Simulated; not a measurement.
# KCeO3 (element-swapped structure): how the settings move a single-point run

How sensitive is a single-point run of KCeO3 (element-swapped structure) to its settings? A reference run comes first, then four runs with altered input.

Computed with an electronic-structure code (reference: DFT r2SCAN, plane waves, PAW, scalar-relativistic, no spin polarisation, unless a step's input says otherwise).

## (1) The structure to begin with

Symmetry: Pm-3m, No. 221, cubic system. The conventional cell has a = 4.525 Å, b = 4.525 Å, c = 4.525 Å, α = 90.00°, β = 90.00°, γ = 90.00°. K (site symmetry m-3m) has 12 O at 3.20 Å as nearest neighbours. Ce (site symmetry m-3m) has 6 O at 2.26 Å as nearest neighbours. O (site symmetry 4/mmm) has 2 Ce at 2.26 Å and 4 K at 3.20 Å as nearest neighbours.

Coordinates:

```cif
data_structure
_symmetry_space_group_name_H-M 'Pm-3m'
_symmetry_Int_Tables_number 221
_cell_length_a 4.5249
_cell_length_b 4.5249
_cell_length_c 4.5249
_cell_angle_alpha 90.000
_cell_angle_beta 90.000
_cell_angle_gamma 90.000
_cell_volume 92.65
loop_
_atom_site_label
_atom_site_type_symbol
_atom_site_symmetry_multiplicity
_atom_site_Wyckoff_symbol
_atom_site_fract_x
_atom_site_fract_y
_atom_site_fract_z
_atom_site_occupancy
K1 K 1 a 0.00000 0.00000 0.00000 1
Ce1 Ce 1 b 0.50000 0.50000 0.50000 1
O1 O 3 c 0.50000 0.50000 0.00000 1
```

## (2) Baseline

input.yaml

```yaml
crystal:
  lattice:
    - [4.524915, 0.0, 0.0]
    - [0.0, 4.524915, 0.0]
    - [0.0, 0.0, 4.524915]
  atoms:
    - { symbol: K, position: [0.0, 0.0, 0.0] }
    - { symbol: Ce, position: [0.5, 0.5, 0.5] }
    - { symbol: O, position: [0.5, 0.5, 0.0] }
    - { symbol: O, position: [0.0, 0.5, 0.5] }
    - { symbol: O, position: [0.5, 0.0, 0.5] }
  symmetry: { tolerance: 0.0003 }
kpoints:
  mp_grid: { grid: [4, 4, 4], shift: [0, 0, 0] }
magnetization:
  spin_polarized: false
scf:
  occupations: { method: fermi_dirac }
hamiltonian:
  pseudopotentials: { kind: paw }
  xc: r2scan
basis:
  ecutwfc: 500
output:
  forces: true
  stress: true
  eigenvalues: true
```

Launch:

```
dft run input.yaml --threads 1 --pin off --max-ram 2560MiB --backend cpu --events-out ev --progress --plain --runs-dir out
```

Standard output, shortened:

```text
Warning: RAYON_NUM_THREADS=1 ignored (pool sized by the plan → 1); use --threads N
band count auto-derived: 30 (N_el = 39.0; filled up to band 20; 25 by the electrons, moments and atoms)
[...]
Pseudopotentials: kind: paw
Pseudopotential: K, paw, valence charge 9, recommended cutoff 500 eV (meta_gga), K.paw
Pseudopotential: Ce, paw, valence charge 12, recommended cutoff 500 eV (meta_gga), Ce.paw
Pseudopotential: O, paw, valence charge 6, recommended cutoff 500 eV (meta_gga), O.paw
Functional definition: r2SCAN
[...]
Crystal: 5 atoms, lattice volume = 92.647 Å³
Basis set: ecut = 500 eV, 2373 PW (Γ), exchange–correlation on 144×144×144 points (64 copies of the dense FFT grid, shifted against one another)
Bands: 30, of which v1, the nominal top of the filled ones, is band 20 counted from 1 (19 counted from 0)
Symmetry: 48 space group operations
Space group: Pm-3m (ITA 221), of the structure as read, at distance tolerance 1.4e-3 Å
k-points: 10 of 64
[...]
SCF iter   1: F=—  HF=-9845.155181 eV  |F-HF|=—  |Δ(HF+E_count)|=         —  Δρ=1.17e-1  dr2=5.45e0  dr2_τ=1.36e-1  ethr=3.10e-3  ⟨swp⟩=7.0  Hψ=1263  notcnv=0
[...]
iteration 6: the lowest order of the open f orbitals that was found in this iteration's bands is taken; no other order was found there
[...]
SCF iter  14: F=-9842.426695 eV  HF=-9842.426695 eV  |F-HF|=5.64e-8  |Δ(HF+E_count)|=   5.16e-8  Δρ=7.11e-6  dr2=5.89e-8  dr2_τ=8.30e-10  ethr=8.76e-11  ⟨swp⟩=8.0  Hψ=1429  notcnv=0
[...]
SCF converged after 14 iterations
Free energy (F): -9842.426695 eV
[...]
E sigma→0 (E₀):  -9842.335030 eV
Entropy (-TS):   -0.183328 eV (-36.666 meV/atom)
Fermi energy:    4.626426 eV
[...]
--- Forces (eV/Å), atoms counted from 1 ---
  atom   1  K     -0.00000000     0.00000000    -0.00000000
  atom   2  Ce     0.00000000    -0.00000000     0.00000000
  atom   3  O      0.00000000    -0.00000000    -0.00000000
  atom   4  O      0.00000000    -0.00000000     0.00000000
  atom   5  O     -0.00000000    -0.00000000     0.00000000
[...]
--- Stress (GPa, compression-positive) ---
       -6.826085       0.000000       0.000000
       -0.000000      -6.826085       0.000000
        0.000000       0.000000      -6.826085
  P = ⅓ Tr σ = -6.8261 GPa (-68.261 kbar)
--- Band table (eV; the first three rows and the last of 10) ---
[...]
```

Run time: 18 s. Hardware: 1 thread of AMD EPYC 7R43 (Zen 3), shared host; peak memory 0.56 GiB.

## (3) Variant: ecutwfc 33.1 Ry

Edit input.yaml of step 2 so:

```diff
@@ -22,3 +22,3 @@
 basis:
-  ecutwfc: 500
+  ecutwfc: "33.1 Ry"
 output:
```

Launch:

```
dft run input.yaml --threads 1 --pin off --max-ram 2560MiB --backend cpu --events-out ev --progress --plain --runs-dir out
```

Standard output, shortened:

```text
Warning: basis.ecutwfc = 450.3484423711014 eV is below the records' recommended 500 eV, and the density's cutoff is lower with it unless basis.ecutrho_ratio is high enough to keep the records' density cutoff: compare with a run at a higher cutoff
Warning: RAYON_NUM_THREADS=1 ignored (pool sized by the plan → 1); use --threads N
band count auto-derived: 30 (N_el = 39.0; filled up to band 20; 25 by the electrons, moments and atoms)
[...]
[... 5 set-up lines as earlier in the session ...]
[...]
Crystal: 5 atoms, lattice volume = 92.647 Å³
Basis set: ecut = 450.3484423711014 eV, 2007 PW (Γ), exchange–correlation on 128×128×128 points (64 copies of the dense FFT grid, shifted against one another)
[...]
iteration 6: the lowest order of the open f orbitals that was found in this iteration's bands is taken; no other order was found there
[...]
SCF iter  14: F=-9842.421077 eV  HF=-9842.421077 eV  |F-HF|=2.98e-8  |Δ(HF+E_count)|=   2.22e-8  Δρ=5.20e-6  dr2=3.15e-8  dr2_τ=4.33e-10  ethr=6.60e-11  ⟨swp⟩=8.0  Hψ=1385  notcnv=0
[...]
SCF converged after 14 iterations
Free energy (F): -9842.421077 eV
[...]
E sigma→0 (E₀):  -9842.329409 eV
Entropy (-TS):   -0.183338 eV (-36.668 meV/atom)
Fermi energy:    4.626529 eV
[...]
--- Forces (eV/Å), atoms counted from 1 ---
  atom   1  K     -0.00000000    -0.00000000    -0.00000000
  atom   2  Ce     0.00000000    -0.00000000    -0.00000000
  atom   3  O      0.00000000    -0.00000000     0.00000000
  atom   4  O      0.00000000    -0.00000000    -0.00000000
  atom   5  O      0.00000000    -0.00000000     0.00000000
[...]
--- Stress (GPa, compression-positive) ---
       -6.815512      -0.000000       0.000000
        0.000000      -6.815512       0.000000
        0.000000       0.000000      -6.815512
  P = ⅓ Tr σ = -6.8155 GPa (-68.155 kbar)
--- Band table (eV; the first three rows and the last of 10) ---
[...]
```

It took 15 s on 1 thread of AMD EPYC 7R43 (Zen 3), shared host; peak memory 0.51 GiB.

Changing the cutoff moves the energy by +1.1 meV/atom. The lower cutoff gives the higher energy: the smaller basis describes the state less well. The log warns that the cutoff is under what these potentials recommend, so the shift is basis error.

## (4) Changed: mixing.algorithm msr1, mixing.beta 0.9, n_extra_bands 32

Edit input.yaml of step 2 so:

```diff
@@ -18,2 +18,4 @@
   occupations: { method: fermi_dirac }
+  mixing: { algorithm: msr1, beta: 0.9 }
+  n_extra_bands: 32
 hamiltonian:
```

Launch:

```
dft run input.yaml --threads 1 --pin off --max-ram 2560MiB --backend cpu --events-out ev --progress --plain --runs-dir out
```

Standard output, shortened:

```text
Warning: RAYON_NUM_THREADS=1 ignored (pool sized by the plan → 1); use --threads N
scf.n_extra_bands = 32 over 20 filled bands (N_el = 39.0): the run solves 52 bands
[...]
[... 5 set-up lines as earlier in the session ...]
[...]
Crystal: 5 atoms, lattice volume = 92.647 Å³
Basis set: ecut = 500 eV, 2373 PW (Γ), exchange–correlation on 144×144×144 points (64 copies of the dense FFT grid, shifted against one another)
Bands: 52, of which v1, the nominal top of the filled ones, is band 20 counted from 1 (19 counted from 0)
[... 2 set-up lines as earlier in the session ...]
[...]
SCF iter  14: F=-9842.426695 eV  HF=-9842.426695 eV  |F-HF|=4.73e-11  |Δ(HF+E_count)|=   4.97e-8  Δρ=6.61e-7  dr2=6.25e-10  dr2_τ=5.13e-11  ethr=1.13e-10  ⟨swp⟩=13.2  Hψ=4006  notcnv=0
[...]
SCF converged after 14 iterations
Free energy (F): -9842.426695 eV
[...]
E sigma→0 (E₀):  -9842.335032 eV
Entropy (-TS):   -0.183326 eV (-36.665 meV/atom)
Fermi energy:    4.626434 eV
[...]
--- Forces (eV/Å), atoms counted from 1 ---
  atom   1  K      0.00000000     0.00000000     0.00000000
  atom   2  Ce     0.00000000    -0.00000000    -0.00000000
  atom   3  O      0.00000000     0.00000000     0.00000000
  atom   4  O      0.00000000    -0.00000000     0.00000000
  atom   5  O      0.00000000    -0.00000000    -0.00000000
[...]
--- Stress (GPa, compression-positive) ---
       -6.826644       0.000000       0.000000
        0.000000      -6.826644       0.000000
        0.000000       0.000000      -6.826644
  P = ⅓ Tr σ = -6.8266 GPa (-68.266 kbar)
--- Band table (eV; the first three rows and the last of 10) ---
[...]
```

Run time: 26 s. Hardware: 1 thread of AMD EPYC 7R43 (Zen 3), shared host; peak memory 0.57 GiB.

Energy and cycle count are those of the reference, so the change (mixing and band count) left the result and the number of cycles as they were. Cost: 26 s against 18 s.

## (5) Variant: lower_state_search standard, scf.algorithm density_mixing, accuracy high

Edit input.yaml of step 2 so:

```diff
@@ -18,2 +18,4 @@
   occupations: { method: fermi_dirac }
+  lower_state_search: standard
+  algorithm: density_mixing
 hamiltonian:
@@ -27 +29,2 @@
   eigenvalues: true
+accuracy: high
```

Launch:

```
dft run input.yaml --threads 1 --pin off --max-ram 2560MiB --backend cpu --events-out ev --progress --plain --runs-dir out
```

Standard output, shortened:

```text
Warning: RAYON_NUM_THREADS=1 ignored (pool sized by the plan → 1); use --threads N
band count auto-derived: 30 (N_el = 39.0; filled up to band 20; 25 by the electrons, moments and atoms)
[...]
[... 5 set-up lines as earlier in the session ...]
[...]
Crystal: 5 atoms, lattice volume = 92.647 Å³
Basis set: ecut = 500 eV, 2373 PW (Γ), exchange–correlation on 200×200×200 points (125 copies of the dense FFT grid, shifted against one another)
Bands: 30, of which v1, the nominal top of the filled ones, is band 20 counted from 1 (19 counted from 0)
[... 1 set-up line as earlier in the session ...]
[...]
SCF iter  22: F=-9842.426696 eV  HF=-9842.426696 eV  |F-HF|=1.82e-12  |Δ(HF+E_count)|=  9.09e-12  Δρ=4.30e-8  dr2=2.32e-12  dr2_τ=4.37e-14  ethr=1.00e-12  ⟨swp⟩=3.0  Hψ=960  notcnv=0
[...]
SCF converged after 22 iterations
Free energy (F): -9842.426696 eV
[...]
E sigma→0 (E₀):  -9842.335033 eV
Entropy (-TS):   -0.183326 eV (-36.665 meV/atom)
Fermi energy:    4.626439 eV
[...]
--- Forces (eV/Å), atoms counted from 1 ---
  atom   1  K     -0.00000000    -0.00000000     0.00000000
  atom   2  Ce     0.00000000    -0.00000000    -0.00000000
  atom   3  O      0.00000000     0.00000000    -0.00000000
  atom   4  O      0.00000000    -0.00000000    -0.00000000
  atom   5  O      0.00000000    -0.00000000     0.00000000
[...]
--- Stress (GPa, compression-positive) ---
       -6.826639      -0.000000       0.000000
       -0.000000      -6.826639       0.000000
        0.000000       0.000000      -6.826639
  P = ⅓ Tr σ = -6.8266 GPa (-68.266 kbar)
--- Band table (eV; the first three rows and the last of 10) ---
[...]
```

Run time: 34 s. Hardware: 1 thread of AMD EPYC 7R43 (Zen 3), shared host; peak memory 0.87 GiB.

Changing the search for lower states, solver and accuracy level hardly moves the energy: 0.0 meV/atom. Cost: 22 SCF cycles against 14, 34 s against 18 s.

## (6) Variant: mp_grid.shift [0.5, 0.5, 0.5], n_extra_bands 32, ecutrho_ratio 9

Edit input.yaml of step 2 so:

```diff
@@ -13,3 +13,3 @@
 kpoints:
-  mp_grid: { grid: [4, 4, 4], shift: [0, 0, 0] }
+  mp_grid: { grid: [4, 4, 4], shift: [0.5, 0.5, 0.5] }
 magnetization:
@@ -18,2 +18,3 @@
   occupations: { method: fermi_dirac }
+  n_extra_bands: 32
 hamiltonian:
@@ -23,2 +24,3 @@
   ecutwfc: 500
+  ecutrho_ratio: 9
 output:
```

Launch:

```
dft run input.yaml --threads 1 --pin off --max-ram 2560MiB --backend cpu --events-out ev --progress --plain --runs-dir out
```

Standard output, shortened:

```text
Warning: RAYON_NUM_THREADS=1 ignored (pool sized by the plan → 1); use --threads N
scf.n_extra_bands = 32 over 20 filled bands (N_el = 39.0): the run solves 52 bands
[...]
[... 5 set-up lines as earlier in the session ...]
[...]
Crystal: 5 atoms, lattice volume = 92.647 Å³
Basis set: ecut = 500 eV, 2373 PW (Γ), exchange–correlation on 200×200×200 points (64 copies of the dense FFT grid, shifted against one another)
Bands: 52, of which v1, the nominal top of the filled ones, is band 20 counted from 1 (19 counted from 0)
[... 2 set-up lines as earlier in the session ...]
[...]
iteration 5: the lowest order of the open f orbitals that was found in this iteration's bands is taken; no other order was found there
[...]
SCF iter  14: F=-9842.354931 eV  HF=-9842.354931 eV  |F-HF|=6.86e-9  |Δ(HF+E_count)|=   3.53e-8  Δρ=2.41e-6  dr2=8.25e-9  dr2_τ=1.92e-10  ethr=7.92e-11  ⟨swp⟩=11.5  Hψ=1461  notcnv=0
[...]
SCF converged after 14 iterations
Free energy (F): -9842.354931 eV
[...]
E sigma→0 (E₀):  -9842.256403 eV
Entropy (-TS):   -0.197057 eV (-39.411 meV/atom)
Fermi energy:    4.601853 eV
[...]
--- Forces (eV/Å), atoms counted from 1 ---
  atom   1  K     -0.00000000     0.00000000     0.00000000
  atom   2  Ce     0.00000000    -0.00000000    -0.00000000
  atom   3  O      0.00000000    -0.00000000    -0.00000000
  atom   4  O      0.00000000     0.00000000    -0.00000000
  atom   5  O      0.00000000    -0.00000000    -0.00000000
[...]
--- Stress (GPa, compression-positive) ---
       -5.081199       0.000000       0.000000
       -0.000000      -5.081199       0.000000
        0.000000       0.000000      -5.081199
  P = ⅓ Tr σ = -5.0812 GPa (-50.812 kbar)
--- Band table (eV) ---
[...]
```

It took 21 s on 1 thread of AMD EPYC 7R43 (Zen 3), shared host; peak memory 0.94 GiB.

Changing the k-point mesh, band count and numerical grids moves the energy by +14.4 meV/atom, and the pressure goes from -6.8 to -5.1 GPa. Of the settings changed, the mesh is the one that moves energies this far.

## (7) All runs together

| run | ending | energy change | pressure (GPa) | gap (eV) | force (eV/Å) | cycles | time |
| --- | --- | --- | --- | --- | --- | --- | --- |
| reference | converged | 0 | -6.8 | 0.00 | 0.00 | 14 | 18 s |
| 1: ecutwfc 33.1 Ry | converged | +1.1 meV/atom | -6.8 | 0.00 | 0.00 | 14 | 15 s |
| 2: mixing.algorithm msr1, mixing.beta 0.9, n_extra_bands 32 | converged | 0.0 meV/atom | -6.8 | 0.00 | 0.00 | 14 | 26 s |
| 3: lower_state_search standard, scf.algorithm density_mixing, accuracy high | converged | 0.0 meV/atom | -6.8 | 0.00 | 0.00 | 22 | 34 s |
| 4: mp_grid.shift [0.5, 0.5, 0.5], n_extra_bands 32, ecutrho_ratio 9 | converged | +14.4 meV/atom | -5.1 | 0.00 | 0.00 | 14 | 21 s |

Residual by cycle in the longest SCF loop of each run; runs are numbered as in the table. The quantity is the density residual dr2, in eV.

| cycle | reference | run 1 | run 2 | run 3 | run 4 |
| --- | --- | --- | --- | --- | --- |
| 1 | 5.45 | 5.13 | 5.36 | 5.52 | 5.44 |
| 3 | 0.0641 | 0.0649 | 0.0548 | 0.0637 | 0.0647 |
| 5 | 0.00347 | 0.003 | 0.00266 | 0.00355 | 0.00814 |
| 7 | 8.7e-4 | 8.1e-4 | 8.9e-4 | 8.7e-4 | 0.00103 |
| 9 | 1.4e-4 | 1.5e-4 | 1.5e-4 | 1.4e-4 | 2.0e-5 |
| 11 | 9.1e-6 | 7.0e-6 | 9.0e-6 | 9.0e-6 | 1.5e-6 |
| 12 | 5.8e-7 | 3.7e-7 | 8.5e-7 | 6.0e-7 | 9.7e-8 |
| 14 | 5.9e-8 | 3.1e-8 | 6.3e-10 | 4.9e-8 | 8.2e-9 |
| 16 | - | - | - | 9.5e-9 | - |
| 18 | - | - | - | 6.7e-10 | - |
| 20 | - | - | - | 2.2e-11 | - |
| 22 | - | - | - | 2.3e-12 | - |

What this shows: Of the converged runs whose energies compare with the reference's, «mp_grid.shift [0.5, 0.5, 0.5], n_extra_bands 32, ecutrho_ratio 9» moves the energy most (+14.4 meV/atom). Run 1 ran under the cutoff that the potentials recommend, as the log warns, so basis error is mixed into its values. Of the variants the dearest is «lower_state_search standard, scf.algorithm density_mixing, accuracy high» (34 s), the cheapest «ecutwfc 33.1 Ry» (15 s), on a shared host. 

The reference is no final answer either: its f shells have neither a U nor exact exchange and are poorly placed; its mesh is coarse for a cell with so small a gap or none; the structure is made up and not relaxed.
